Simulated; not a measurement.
# HgPtW3: a trial structure relaxed, part 3 of 3

Where does HgPtW3 go from the start given, cubic perovskite type (Pm-3m, No. 221)?

DFT PBE, scalar-relativistic, plane waves, PAW.

**4. Full relaxation**

input.yaml reads:

```yaml
crystal:
  lattice:
    - [4.7929680982, 0.0, 0.0]
    - [0.0, 4.7929680982, 0.0]
    - [0.0, 0.0, 4.7929680982]
  atoms:
    - { symbol: Hg, position: [0.0, 0.0, 0.0] }
    - { symbol: Pt, position: [0.5, 0.5, 0.5] }
    - { symbol: W, position: [0.0, 0.5, 0.5] }
    - { symbol: W, position: [0.5, 0.0, 0.5] }
    - { symbol: W, position: [0.5, 0.5, 0.0] }
basis:
  ecutwfc: 420
kpoints:
  mp_grid: { grid: [8, 8, 8] }
hamiltonian:
  xc: pbe
scf:
  occupations: { method: gaussian, width: 0.1 }
output:
  forces: true
  stress: true
  eigenvalues: true
relax:
  adjacent_minimum: "off"
  f_tol: 0.01
  max_steps: 80
  cell: { stress_tol: 0.05 }
```

The run is started by

```
$ dft run input.yaml --threads 1 --pin off --max-ram 2560MiB --backend cpu --events-out ev --progress --plain --runs-dir out
```

Standard output (excerpt; [...] marks lines left out):

```text
Warning: RAYON_NUM_THREADS=1 ignored (pool sized by the plan → 1); use --threads N
[...]
Pseudopotentials: kind: paw
Pseudopotential: Hg, paw, valence charge 20, recommended cutoff 420 eV (normal), Hg.paw
Pseudopotential: Pt, paw, valence charge 18, recommended cutoff 420 eV (normal), Pt.paw
Pseudopotential: W, paw, valence charge 14, recommended cutoff 420 eV (normal), W.paw
Functional definition: PBE
[...]
Crystal: 5 atoms, lattice volume = 110.107 Å³
[...]
  cell:  # Å, volume = 110.5745 Å³
    - [4.799746505701776, 1.0913603018194335e-33, 0.0]
    - [1.3481509610710651e-33, 4.799746505701776, -6.419766481290786e-35]
    - [0.0, -6.419766481290786e-35, 4.799746505701776]
  atoms:
    - { symbol: Hg, position: [2.914270917693374e-36, -3.1915713822643653e-37, 1.5696252700537513e-37] }
    - { symbol: Pt, position: [0.5, 0.5, 0.5] }
    - { symbol: W, position: [-1.611481943886419e-36, 0.5, 0.5] }
    - { symbol: W, position: [0.5, 1.2557002163571436e-37, 0.5] }
    - { symbol: W, position: [0.5, 0.5, -5.232084232862696e-38] }
```

It took 51 s on 1 thread of Arm Neoverse V1, shared host; peak memory 0.47 GiB.

The steps of the relaxation:

| step | energy from step 1 (eV/cell) | largest force component (eV/Å) | pressure (GPa) | volume (Å³) |
| --- | --- | --- | --- | --- |
| 1 | 0.0000 | 0.0000 | 0.61 | 110.11 |
| 2 | 0.0001 | 0.0000 | -0.53 | 110.98 |
| 3 | -0.0007 | 0.0000 | 0.00 | 110.57 |
| 4 | -0.0009 | 0.0000 | 0.00 | 110.57 |

Step 1 is the start. Step 4 repeats the geometry before it on a plane-wave basis chosen anew for that cell, so its energy need not be comparable with the rows above.

|  | before | after | change |
| --- | --- | --- | --- |
| a (Å) | 4.793 | 4.800 | +0.1 % |
| b (Å) | 4.793 | 4.800 | +0.1 % |
| c (Å) | 4.793 | 4.800 | +0.1 % |
| volume (Å³/atom) | 22.02 | 22.11 | +0.4 % |
| shortest distance (Å) | 2.396 | 2.400 | +0.1 % |
| space group (0.01 Å) | Pm-3m | Pm-3m | same |

The run keeps the 48 symmetry operations of the start, so it could not have lowered the symmetry.

**5. Results**

The summary covers parts 1 to 3. Changes of volume or cell count from the first structure of part 1.

Formation energies count from the elements, computed with the same settings in runs not shown here.

| quantity | value |
| --- | --- |
| cell | a = 4.800 Å, b = 4.800 Å, c = 4.800 Å, α = 90.00°, β = 90.00°, γ = 90.00° |
| space group | Pm-3m (No. 221) |
| volume | 22.11 Å³/atom |
| gap on the mesh | none (metal) |
| formation energy from the elements | +2.102 eV/atom |

**Reading.** The space group stayed Pm-3m, and from the first guess the volume went from 16.74 to 22.11 Å³/atom. The formation energy of +2.10 eV/atom is positive, so the elements lie lower than this structure; another structure of the compound can lie lower. The runs treat Hg, Pt, W without spin-orbit coupling.
